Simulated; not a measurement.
# LiZnF4: one candidate of a structure search, part 2 of 3

The task: take a trial cell of LiZnF4 to zero force and stress.

DFT PBE, scalar-relativistic, plane waves, PAW.

### 4 Coarse relaxation

File input.yaml:

```yaml
crystal:
  lattice:
    - [3.4714975, 0.0, 0.0]
    - [0.0, 3.4714975, 0.0]
    - [0.0, 0.0, 4.90943885]
  atoms:
    - { symbol: Li, position: [0.0, 0.0, 0.0] }
    - { symbol: Zn, position: [0.5, 0.5, 0.5] }
    - { symbol: F, position: [0.5, 0.0, 0.25] }
    - { symbol: F, position: [0.0, 0.5, 0.75] }
    - { symbol: F, position: [0.5, 0.0, 0.75] }
    - { symbol: F, position: [0.0, 0.5, 0.25] }
basis:
  ecutwfc: 420
kpoints:
  mp_grid: { grid: [6, 6, 4] }
hamiltonian:
  xc: pbe
scf:
  occupations: { method: gaussian, width: 0.1 }
  lower_state_search: "off"
output:
  forces: true
  stress: true
  eigenvalues: true
relax:
  adjacent_minimum: "off"
  f_tol: 0.04
  max_steps: 70
  cell: { stress_tol: 0.4 }
```

The run is started by

```bash
> dft run input.yaml --threads 1 --pin off --max-ram 2048MiB --backend cpu --events-out ev --progress --plain --runs-dir out
```

The log of the run:

```text
Warning: RAYON_NUM_THREADS=1 ignored (pool sized by the plan → 1); use --threads N
Engine: dft, aarch64-unknown-linux-gnu
Pseudopotentials: kind: paw
Pseudopotential: Li, paw, valence charge 3, recommended cutoff 420 eV (normal), Li.paw
Pseudopotential: Zn, paw, valence charge 12, recommended cutoff 420 eV (normal), Zn.paw
Pseudopotential: F, paw, valence charge 7, recommended cutoff 420 eV (normal), F.paw
Functional definition: PBE
  parameter kappa = 0.804
  parameter beta = 0.06672455060314922
  exchange = pbe_x(kappa = kappa, mu = beta*pi^2/3)
  correlation = pbe_c(beta = beta)
Crystal: 6 atoms, lattice volume = 59.165 Å³
Basis set: ecut = 420 eV, 1149 PW (Γ), exchange–correlation on 48×48×72 points (8 copies of the dense FFT grid, shifted against one another)
Bands: 28, of which v1, the nominal top of the filled ones, is band 22 counted from 1 (21 counted from 0)
Symmetry: 16 space group operations
Space group: P4/mmm (ITA 123), of the structure as read, at distance tolerance 3.9e-5 Å
k-points: 30 of 144
Non-local potential: Li, projectors of the file, l = 0: 3, l = 1: 2, l = 2: 1
Non-local potential: Zn, projectors of the file, l = 0: 2, l = 1: 2, l = 2: 3, l = 3: 1
Non-local potential: F, projectors of the file, l = 0: 2, l = 1: 2, l = 2: 1
PAW form: soft (Blöchl's): semilocal exchange-correlation on the pseudo side does not see the compensation charge
PAW one-centre angular grid: Li, 110 points (default); XC on 64 Gauss nodes
PAW one-centre angular grid: Zn, 590 points (default); XC on 64 Gauss nodes
PAW one-centre angular grid: F, 110 points (default); XC on 64 Gauss nodes
Initial density: superposition of atomic densities (neutral atoms: chi_scale 0, normalization atom), corrected by the library's trained network
Initial wavefunctions: pseudopotential atomic-orbital guess
Functional: x = pbe(κ = 0.804, μ = 0.2195149727645171), c = pbe(β = 0.06672455060314922)
SCF iter   1: F=—  HF=-6757.797401 eV  |F-HF|=—  |Δ(HF+E_count)|=         —  Δρ=4.16e-3  dr2=3.76e-3  ethr=1.77e-3  ⟨swp⟩=5.4  Hψ=3652  notcnv=0  defer=2
preconditioner: auto → LDOS  [metal: Δε(μ)=0.009 eV  Ē_g=17.659 eV  σ=0.100 eV  W_gap=0.05  n_scr=20 (ndim 8)  ℏωp=30.9 eV  f_vac=0.082  D(μ)=8.19/eV (n_scr^D=122)  β→1.0]
SCF iter   2: F=—  HF=-6757.798196 eV  |F-HF|=—  |Δ(HF+E_count)|=   7.95e-4  Δρ=3.31e-3  dr2=2.77e-3  ethr=8.75e-6  ⟨swp⟩=2.1  Hψ=1647  notcnv=0  defer=11
SCF iter   3: F=—  HF=-6757.797900 eV  |F-HF|=—  |Δ(HF+E_count)|=   2.96e-4  Δρ=1.53e-3  dr2=9.97e-4  ethr=6.44e-6  ⟨swp⟩=1.0  Hψ=798  notcnv=0  defer=11
SCF iter   4: F=—  HF=-6757.797827 eV  |F-HF|=—  |Δ(HF+E_count)|=   7.28e-5  Δρ=1.10e-3  dr2=5.23e-4  ethr=2.32e-6  ⟨swp⟩=1.0  Hψ=798  notcnv=0  defer=11
SCF iter   5: F=—  HF=-6757.797837 eV  |F-HF|=—  |Δ(HF+E_count)|=   1.05e-5  Δρ=9.84e-4  dr2=3.35e-4  ethr=1.22e-6  ⟨swp⟩=1.0  Hψ=798  notcnv=0  defer=11
SCF iter   6: F=—  HF=-6757.797751 eV  |F-HF|=—  |Δ(HF+E_count)|=   8.59e-5  Δρ=1.37e-4  dr2=5.79e-6  ethr=7.79e-7  ⟨swp⟩=2.0  Hψ=1148  notcnv=0  defer=11
SCF iter   7: F=—  HF=-6757.797467 eV  |F-HF|=—  |Δ(HF+E_count)|=   2.84e-4  Δρ=8.29e-5  dr2=2.28e-6  ethr=1.35e-8  ⟨swp⟩=2.0  Hψ=1444  notcnv=0  defer=11
SCF iter   8: F=-6757.797467 eV  HF=-6757.797467 eV  |F-HF|=3.47e-8  |Δ(HF+E_count)|=   7.31e-8  Δρ=1.16e-5  dr2=2.83e-8  ethr=2.33e-10  ⟨swp⟩=6.8  Hψ=3940  notcnv=0
SCF 1 converged in 8 iterations: F = -6757.797467 eV  dr2 = 2.83e-8
relax step   1: F+E_penalty+E_count = -6757.79746721 eV  Δ(F+E_penalty+E_count) = +0.000e0 eV  max|allowed force component| = 1.460e-1 eV/Å  Δτ_max = 0.0000 Å  P = +4.973 GPa  Ω = 59.165 Å³  (8 SCF iters, dr2 threshold 1.00e-7 eV, accepted)
Crystal: 6 atoms, lattice volume = 60.804 Å³
Basis set: ecut = 420 eV, 1197 PW (Γ), exchange–correlation on 48×48×72 points (8 copies of the dense FFT grid, shifted against one another)
Initial density: handed on by an earlier stage of this run
Initial wavefunctions: those handed on with the density
iter 1 solved again at ethr=4.29e-5 eV; its pass at ethr=3.10e-3 eV (dr2=1.84e-2 eV) is discarded
SCF iter   1: F=—  HF=-6757.837275 eV  |F-HF|=—  |Δ(HF+E_count)|=         —  Δρ=6.50e-3  dr2=1.89e-2  ethr=4.29e-5  ⟨swp⟩=1.6  Hψ=4072  notcnv=0
preconditioner: auto → LDOS  [metal: Δε(μ)=0.008 eV  Ē_g=17.533 eV  σ=0.100 eV  W_gap=0.05  n_scr=20 (ndim 8)  ℏωp=30.5 eV  f_vac=0.093  D(μ)=8.37/eV (n_scr^D=122)  β→1.0]
SCF iter   2: F=—  HF=-6757.834195 eV  |F-HF|=—  |Δ(HF+E_count)|=   3.08e-3  Δρ=4.52e-3  dr2=7.24e-3  ethr=4.29e-5  ⟨swp⟩=1.0  Hψ=841  notcnv=0
SCF iter   3: F=—  HF=-6757.833592 eV  |F-HF|=—  |Δ(HF+E_count)|=   6.03e-4  Δρ=3.10e-3  dr2=3.89e-3  ethr=1.68e-5  ⟨swp⟩=1.0  Hψ=840  notcnv=0
SCF iter   4: F=—  HF=-6757.833285 eV  |F-HF|=—  |Δ(HF+E_count)|=   3.07e-4  Δρ=2.14e-3  dr2=1.85e-3  ethr=9.05e-6  ⟨swp⟩=1.0  Hψ=840  notcnv=0
SCF iter   5: F=—  HF=-6757.833061 eV  |F-HF|=—  |Δ(HF+E_count)|=   2.24e-4  Δρ=8.02e-4  dr2=2.13e-4  ethr=4.30e-6  ⟨swp⟩=2.0  Hψ=1009  notcnv=0
SCF iter   6: F=—  HF=-6757.832888 eV  |F-HF|=—  |Δ(HF+E_count)|=   1.73e-4  Δρ=2.74e-4  dr2=2.48e-5  ethr=4.95e-7  ⟨swp⟩=1.9  Hψ=1195  notcnv=0
SCF iter   7: F=—  HF=-6757.832882 eV  |F-HF|=—  |Δ(HF+E_count)|=   6.05e-6  Δρ=5.01e-5  dr2=8.66e-7  ethr=5.76e-8  ⟨swp⟩=2.0  Hψ=1295  notcnv=0
SCF iter   8: F=-6757.832883 eV  HF=-6757.832883 eV  |F-HF|=1.92e-8  |Δ(HF+E_count)|=   3.68e-7  Δρ=8.00e-6  dr2=1.70e-8  ethr=1.40e-9  ⟨swp⟩=5.0  Hψ=3238  notcnv=0
SCF 2 converged in 8 iterations: F = -6757.832883 eV  dr2 = 1.70e-8
relax step   2: F+E_penalty+E_count = -6757.83288272 eV  Δ(F+E_penalty+E_count) = -3.542e-2 eV  max|allowed force component| = 2.087e-2 eV/Å  Δτ_max = 0.0166 Å  P = +2.397 GPa  Ω = 60.804 Å³  energy of the carried Pulay correction = -8.920e-3 eV  (8 SCF iters, dr2 threshold 6.00e-7 eV, accepted)
Crystal: 6 atoms, lattice volume = 62.268 Å³
Basis set: ecut = 420 eV, 1229 PW (Γ), exchange–correlation on 48×48×72 points (8 copies of the dense FFT grid, shifted against one another)
iter 1 solved again at ethr=2.09e-5 eV; its pass at ethr=3.10e-3 eV (dr2=8.97e-3 eV) is discarded
SCF iter   1: F=—  HF=-6757.839305 eV  |F-HF|=—  |Δ(HF+E_count)|=         —  Δρ=4.40e-3  dr2=9.30e-3  ethr=2.09e-5  ⟨swp⟩=1.4  Hψ=3802  notcnv=0
preconditioner: auto → LDOS  [metal: Δε(μ)=0.002 eV  Ē_g=17.371 eV  σ=0.100 eV  W_gap=0.01  n_scr=20 (ndim 8)  ℏωp=30.1 eV  f_vac=0.095  D(μ)=8.44/eV (n_scr^D=122)  β→1.0]
SCF iter   2: F=—  HF=-6757.837556 eV  |F-HF|=—  |Δ(HF+E_count)|=   1.75e-3  Δρ=3.13e-3  dr2=3.52e-3  ethr=2.09e-5  ⟨swp⟩=2.0  Hψ=1299  notcnv=0
SCF iter   3: F=—  HF=-6757.837344 eV  |F-HF|=—  |Δ(HF+E_count)|=   2.13e-4  Δρ=2.26e-3  dr2=1.95e-3  ethr=8.19e-6  ⟨swp⟩=1.0  Hψ=840  notcnv=0
SCF iter   4: F=—  HF=-6757.837052 eV  |F-HF|=—  |Δ(HF+E_count)|=   2.91e-4  Δρ=1.09e-3  dr2=5.13e-4  ethr=4.54e-6  ⟨swp⟩=1.2  Hψ=847  notcnv=0
SCF iter   5: F=—  HF=-6757.837209 eV  |F-HF|=—  |Δ(HF+E_count)|=   1.56e-4  Δρ=1.14e-3  dr2=5.41e-4  ethr=1.19e-6  ⟨swp⟩=2.0  Hψ=1025  notcnv=0
SCF iter   6: F=—  HF=-6757.837063 eV  |F-HF|=—  |Δ(HF+E_count)|=   1.45e-4  Δρ=3.02e-4  dr2=1.38e-5  ethr=1.19e-6  ⟨swp⟩=2.0  Hψ=1301  notcnv=0
SCF iter   7: F=-6757.837060 eV  HF=-6757.837059 eV  |F-HF|=2.79e-7  |Δ(HF+E_count)|=   4.12e-6  Δρ=3.60e-5  dr2=3.66e-7  ethr=1.40e-9  ⟨swp⟩=4.3  Hψ=4256  notcnv=0
SCF 3 converged in 7 iterations: F = -6757.837060 eV  dr2 = 3.66e-7
relax step   3: F+E_penalty+E_count = -6757.83705962 eV  Δ(F+E_penalty+E_count) = -4.177e-3 eV  max|allowed force component| = 6.037e-3 eV/Å  Δτ_max = 0.0067 Å  P = +0.101 GPa  Ω = 62.268 Å³  energy of the carried Pulay correction = -1.668e-2 eV  (7 SCF iters, dr2 threshold 6.00e-7 eV, accepted)
Initial wavefunctions: pseudopotential atomic-orbital guess (no wavefunctions were taken with the density)
iter 1 solved again at ethr=2.65e-7 eV; its pass at ethr=3.10e-3 eV (dr2=1.14e-4 eV) is discarded
SCF iter   1: F=—  HF=-6757.858532 eV  |F-HF|=—  |Δ(HF+E_count)|=         —  Δρ=8.82e-4  dr2=6.23e-5  ethr=2.65e-7  ⟨swp⟩=2.5  Hψ=5461  notcnv=0
preconditioner: auto → LDOS  [metal: Δε(μ)=0.012 eV  Ē_g=17.422 eV  σ=0.100 eV  W_gap=0.06  n_scr=20 (ndim 8)  ℏωp=30.1 eV  f_vac=0.094  D(μ)=8.47/eV (n_scr^D=122)  β→1.0]
SCF iter   2: F=—  HF=-6757.860727 eV  |F-HF|=—  |Δ(HF+E_count)|=   2.19e-3  Δρ=5.40e-4  dr2=1.01e-4  ethr=1.45e-7  ⟨swp⟩=2.0  Hψ=1463  notcnv=0
SCF iter   3: F=—  HF=-6757.860705 eV  |F-HF|=—  |Δ(HF+E_count)|=   2.14e-5  Δρ=2.10e-4  dr2=1.85e-5  ethr=1.45e-7  ⟨swp⟩=2.8  Hψ=1484  notcnv=0
SCF iter   4: F=—  HF=-6757.860703 eV  |F-HF|=—  |Δ(HF+E_count)|=   2.30e-6  Δρ=2.01e-4  dr2=1.66e-5  ethr=4.31e-8  ⟨swp⟩=1.0  Hψ=840  notcnv=0
SCF iter   5: F=—  HF=-6757.860702 eV  |F-HF|=—  |Δ(HF+E_count)|=   1.33e-6  Δρ=1.00e-4  dr2=5.10e-6  ethr=3.85e-8  ⟨swp⟩=1.0  Hψ=840  notcnv=0
SCF iter   6: F=—  HF=-6757.860700 eV  |F-HF|=—  |Δ(HF+E_count)|=   1.35e-6  Δρ=3.67e-5  dr2=2.98e-7  ethr=1.19e-8  ⟨swp⟩=1.9  Hψ=1160  notcnv=0
SCF iter   7: F=—  HF=-6757.860700 eV  |F-HF|=—  |Δ(HF+E_count)|=   3.57e-8  Δρ=8.72e-6  dr2=1.61e-8  ethr=6.94e-10  ⟨swp⟩=2.0  Hψ=1225  notcnv=0
SCF iter   8: F=-6757.860700 eV  HF=-6757.860700 eV  |F-HF|=3.65e-9  |Δ(HF+E_count)|=   3.64e-8  Δρ=3.43e-6  dr2=3.82e-9  ethr=8.93e-12  ⟨swp⟩=2.6  Hψ=3046  notcnv=0
SCF 4 converged in 8 iterations: F = -6757.860700 eV  dr2 = 3.82e-9
relax step   4: F+E_penalty+E_count = -6757.86070034 eV  Δ(F+E_penalty+E_count) = -2.364e-2 eV  max|allowed force component| = 6.697e-3 eV/Å  Δτ_max = 0.0000 Å  P = +0.821 GPa  Ω = 62.268 Å³  stress off target by 9.31e-1 GPa  SCF on the basis re-selected at this cell (its energy is not comparable with the rows above)  (8 SCF iters)
basis re-selected at this cell: Δ(F+E_penalty+E_count) = -2.364e-2 eV, ΔP = +0.720 GPa vs the last step (what re-selecting the basis moved, of the pressure what is left beyond the Pulay correction that the steps carried, after the strain that the cell walked since its last selection, with what the two solves' SCF thresholds leave and, on support functions, any second-order correction that the steps lacked; it is no measure of the basis error at this ecutwfc). This SCF's stress stands 9.31e-1 GPa from its target on what of the cell is left free (relax.cell.stress_tol is 4.00e-1 GPa) and its largest allowed force component is 6.70e-3 eV/Å (relax.f_tol is 4.00e-2 eV/Å): not within both, so this SCF does not close the relaxation
Crystal: 6 atoms, lattice volume = 62.808 Å³
iter 1 solved again at ethr=3.01e-6 eV; its pass at ethr=3.10e-3 eV (dr2=1.29e-3 eV) is discarded
SCF iter   1: F=—  HF=-6757.859770 eV  |F-HF|=—  |Δ(HF+E_count)|=         —  Δρ=1.93e-3  dr2=1.30e-3  ethr=3.01e-6  ⟨swp⟩=2.0  Hψ=3763  notcnv=0
preconditioner: auto → LDOS  [metal: Δε(μ)=0.008 eV  Ē_g=17.343 eV  σ=0.100 eV  W_gap=0.04  n_scr=20 (ndim 8)  ℏωp=30.0 eV  f_vac=0.095  D(μ)=8.34/eV (n_scr^D=122)  β→1.0]
SCF iter   2: F=—  HF=-6757.859531 eV  |F-HF|=—  |Δ(HF+E_count)|=   2.40e-4  Δρ=1.46e-3  dr2=5.45e-4  ethr=3.01e-6  ⟨swp⟩=2.0  Hψ=1419  notcnv=0
SCF iter   3: F=—  HF=-6757.859593 eV  |F-HF|=—  |Δ(HF+E_count)|=   6.21e-5  Δρ=7.75e-4  dr2=2.75e-4  ethr=1.27e-6  ⟨swp⟩=1.0  Hψ=840  notcnv=0
SCF iter   4: F=—  HF=-6757.859577 eV  |F-HF|=—  |Δ(HF+E_count)|=   1.57e-5  Δρ=5.02e-4  dr2=1.41e-4  ethr=6.39e-7  ⟨swp⟩=1.0  Hψ=840  notcnv=0
SCF iter   5: F=—  HF=-6757.859564 eV  |F-HF|=—  |Δ(HF+E_count)|=   1.25e-5  Δρ=3.85e-4  dr2=6.89e-5  ethr=3.28e-7  ⟨swp⟩=1.0  Hψ=840  notcnv=0
SCF iter   6: F=—  HF=-6757.859547 eV  |F-HF|=—  |Δ(HF+E_count)|=   1.77e-5  Δρ=6.03e-5  dr2=6.97e-7  ethr=1.60e-7  ⟨swp⟩=2.0  Hψ=1261  notcnv=0
SCF iter   7: F=-6757.859547 eV  HF=-6757.859546 eV  |F-HF|=4.71e-8  |Δ(HF+E_count)|=   2.56e-7  Δρ=1.36e-5  dr2=6.15e-8  ethr=1.40e-9  ⟨swp⟩=5.0  Hψ=3351  notcnv=0
SCF 5 converged in 7 iterations: F = -6757.859547 eV  dr2 = 6.15e-8
relax step   5: F+E_penalty+E_count = -6757.85954651 eV  Δ(F+E_penalty+E_count) = +1.154e-3 eV  max|allowed force component| = 6.384e-4 eV/Å  Δτ_max = 0.0024 Å  P = +0.131 GPa  Ω = 62.808 Å³  energy of the carried Pulay correction = -2.962e-3 eV  (7 SCF iters, dr2 threshold 6.00e-7 eV, accepted)
iter 1 solved again at ethr=6.37e-8 eV; its pass at ethr=3.10e-3 eV (dr2=2.74e-5 eV) is discarded
SCF iter   1: F=—  HF=-6757.862663 eV  |F-HF|=—  |Δ(HF+E_count)|=         —  Δρ=1.80e-4  dr2=2.00e-6  ethr=6.37e-8  ⟨swp⟩=2.5  Hψ=5625  notcnv=0
preconditioner: auto → LDOS  [metal: Δε(μ)=0.008 eV  Ē_g=17.350 eV  σ=0.100 eV  W_gap=0.05  n_scr=20 (ndim 8)  ℏωp=30.0 eV  f_vac=0.095  D(μ)=8.39/eV (n_scr^D=122)  β→1.0]
SCF iter   2: F=—  HF=-6757.863006 eV  |F-HF|=—  |Δ(HF+E_count)|=   3.43e-4  Δρ=9.42e-5  dr2=2.87e-6  ethr=4.66e-9  ⟨swp⟩=2.0  Hψ=1494  notcnv=0
SCF iter   3: F=—  HF=-6757.863005 eV  |F-HF|=—  |Δ(HF+E_count)|=   1.30e-6  Δρ=3.28e-5  dr2=4.66e-7  ethr=4.66e-9  ⟨swp⟩=2.5  Hψ=1459  notcnv=0
SCF iter   4: F=—  HF=-6757.863005 eV  |F-HF|=—  |Δ(HF+E_count)|=   7.30e-7  Δρ=2.92e-5  dr2=3.70e-7  ethr=1.08e-9  ⟨swp⟩=1.0  Hψ=840  notcnv=0
SCF iter   5: F=—  HF=-6757.863005 eV  |F-HF|=—  |Δ(HF+E_count)|=   6.99e-8  Δρ=1.59e-5  dr2=1.26e-7  ethr=8.60e-10  ⟨swp⟩=1.0  Hψ=840  notcnv=0
SCF iter   6: F=—  HF=-6757.863005 eV  |F-HF|=—  |Δ(HF+E_count)|=   1.45e-8  Δρ=6.38e-6  dr2=1.04e-8  ethr=2.93e-10  ⟨swp⟩=1.7  Hψ=1085  notcnv=0
SCF iter   7: F=-6757.863005 eV  HF=-6757.863005 eV  |F-HF|=1.33e-9  |Δ(HF+E_count)|=   1.71e-9  Δρ=1.34e-6  dr2=3.63e-10  ethr=8.93e-12  ⟨swp⟩=4.0  Hψ=2692  notcnv=0
SCF 6 converged in 7 iterations: F = -6757.863005 eV  dr2 = 3.63e-10
relax step   6: F+E_penalty+E_count = -6757.86300538 eV  Δ(F+E_penalty+E_count) = -3.459e-3 eV  max|allowed force component| = 5.639e-4 eV/Å  Δτ_max = 0.0000 Å  P = +0.169 GPa  Ω = 62.808 Å³  stress off target by 2.39e-1 GPa  SCF on the basis re-selected at this cell (its energy is not comparable with the rows above)  (7 SCF iters)
basis re-selected at this cell: Δ(F+E_penalty+E_count) = -3.459e-3 eV, ΔP = +0.038 GPa vs the last step (what re-selecting the basis moved, of the pressure what is left beyond the Pulay correction that the steps carried, after the strain that the cell walked since its last selection, with what the two solves' SCF thresholds leave and, on support functions, any second-order correction that the steps lacked; it is no measure of the basis error at this ecutwfc). This SCF's stress stands 2.39e-1 GPa from its target on what of the cell is left free (relax.cell.stress_tol is 4.00e-1 GPa) and its largest allowed force component is 5.64e-4 eV/Å (relax.f_tol is 4.00e-2 eV/Å): within both
SCF converged after 7 iterations
Free energy (F): -6757.863005 eV
Harris-Foulkes:  -6757.863005 eV  (|F-HF|=1.33e-9)
Internal energy: -6757.821067 eV  (E = F + TS)
E sigma→0 (E₀):  -6757.842036 eV
Entropy (-TS):   -0.041938 eV (-6.990 meV/atom)
Fermi energy:    1.934440 eV
--- Per-component energies (eV) ---
  E_band       = -236.364146
  E_kinetic    = 973.281435
  E_local      = -4171.409547  (includes V_loc(G=0)·N_el)
  E_nonlocal   = 882.525517
  E_hartree    = 1616.591682
  E_xc         = -463.499751
  E_vxc        = -470.301045  (∫ρ·V_xc dr)
  E_paw        = -2656.378989  (= ΣΔE_a)
  E_vpaw       = -683.651032  (= ΣTr[D̂ρ^β])
  E_aug_tail   = 0.007660  (compensation charges beyond the density's cutoff)
  E_ewald      = -2938.939075
  E_smearing   = -0.041938  (= −TS)
  E_closure    = -0.000000  (closes the sum)
  Σ components = -6757.863005   (vs F -6757.863005, Δ=0.00e0)
--- Forces (eV/Å), atoms counted from 1 ---
  atom   1  Li    -0.00000000    -0.00000000     0.00000000
  atom   2  Zn     0.00000000     0.00000000     0.00000000
  atom   3  F      0.00000000     0.00000000    -0.00056388
  atom   4  F      0.00000000     0.00000000     0.00056388
  atom   5  F      0.00000000     0.00000000     0.00056388
  atom   6  F      0.00000000     0.00000000    -0.00056388
  max |Σ_I F_I| component: 1.25e-29 eV/Å
--- Stress (GPa, compression-positive) ---
        0.238626       0.000000       0.000000
        0.000000       0.238626       0.000000
        0.000000       0.000000       0.030337
  P = ⅓ Tr σ = 0.1692 GPa (1.692 kbar)
--- Band table (eV; the first three rows and the last of 30) ---
  k-point 0: bands = ["-39.5557", "-19.2076", "-18.5122", "-18.0740", "-17.5298", "-2.6934", "-2.3843", "-2.3843", "-2.1747", "-1.2768", "-1.2500", "-1.2500", "-0.8922", "0.7178", "0.7178", "0.7701", "1.2839", "1.2839", "1.3794", "1.9717", "1.9859", "1.9859", "7.2702", "13.3679", "14.3588", "15.5379", "15.8517", "15.8517"]
  k-point 1: bands = ["-39.5557", "-19.1284", "-18.6054", "-18.0073", "-17.6054", "-2.4339", "-2.4339", "-2.3963", "-2.0449", "-1.2767", "-1.1072", "-1.1072", "-0.8136", "0.5738", "0.5738", "0.7804", "0.8192", "1.3617", "1.3617", "1.7430", "1.9287", "1.9287", "7.7350", "12.1634", "14.2811", "16.1434", "16.1434", "16.3837"]
  k-point 2: bands = ["-39.5556", "-19.0012", "-18.7466", "-17.8937", "-17.7278", "-2.4770", "-2.4770", "-2.0291", "-1.9050", "-1.2767", "-0.9517", "-0.9517", "-0.4557", "-0.1395", "0.4202", "0.4202", "0.9146", "1.4440", "1.4440", "1.4571", "1.8578", "1.8578", "8.2715", "11.2800", "14.1726", "16.5284", "16.5284", "16.5365"]
  k-point 29: bands = ["-39.5519", "-18.3671", "-18.3671", "-18.2423", "-18.2423", "-2.8080", "-2.3140", "-1.8754", "-1.7095", "-1.5014", "-1.5014", "-1.1854", "-0.9839", "-0.3002", "-0.1228", "-0.1228", "0.7440", "0.7440", "1.6097", "1.9435", "1.9811", "2.1330", "10.6837", "15.1220", "15.1220", "15.1321", "15.3959", "16.4023"]
--- Relaxed structure (4 steps of the walk, 4 accepted, 2 SCFs on fresh bases) ---
  F+E_penalty+E_count = -6757.86300538 eV   max|allowed force component| = 5.639e-4 eV/Å   (the final SCF, on the basis selected at the relaxed cell)
  cell:  # Å, volume = 62.8085 Å³
    - [3.5567055646332078, -6.8632340729806155e-34, 0.0]
    - [-6.8632340729806155e-34, 3.5567055646332078, 0.0]
    - [0.0, 0.0, 4.96503778287408]
  atoms:
    - { symbol: Li, position: [1.1738585676212059e-35, -1.7878768952999905e-36, -1.177815176695674e-19] }
    - { symbol: Zn, position: [0.5, 0.5, 0.5] }
    - { symbol: F, position: [0.5, 2.708904386818194e-37, 0.2552391451423693] }
    - { symbol: F, position: [5.670639849739358e-36, 0.5, 0.7447608548576307] }
    - { symbol: F, position: [0.5, 3.7924661415454076e-37, 0.7447608548576307] }
    - { symbol: F, position: [-1.2641553805151501e-36, 0.5, 0.2552391451423693] }
```

Run time: 20 s. Hardware: 1 thread of Arm Neoverse V1, shared host; peak memory 0.36 GiB.

Relaxation path:

| step | E - E(step 1) (eV/cell) | largest force component (eV/Å) | pressure (GPa) | volume (Å³) |
| --- | --- | --- | --- | --- |
| 1 | 0.0000 | 0.1460 | 4.97 | 59.17 |
| 2 | -0.0354 | 0.0209 | 2.40 | 60.80 |
| 3 | -0.0396 | 0.0060 | 0.10 | 62.27 |
| 4 | -0.0632 | 0.0067 | 0.82 | 62.27 |
| 5 | -0.0621 | 0.0006 | 0.13 | 62.81 |
| 6 | -0.0655 | 0.0006 | 0.17 | 62.81 |

Step 1 is the start. Steps 4, 6 each repeat the geometry before them on a plane-wave basis chosen anew, so the energy can jump there without any move.

|  | before | after | change |
| --- | --- | --- | --- |
| a (Å) | 3.471 | 3.557 | +2.5 % |
| b (Å) | 3.471 | 3.557 | +2.5 % |
| c (Å) | 4.909 | 4.965 | +1.1 % |
| volume (Å³/atom) | 9.86 | 10.47 | +6.2 % |
| shortest distance (Å) | 2.126 | 2.154 | +1.3 % |
| space group (0.01 Å) | P4/mmm | P4/mmm | same |

The run keeps the 16 symmetry operations of the start, so it could not have lowered the symmetry.

(Part 2 of 3 ends here.)
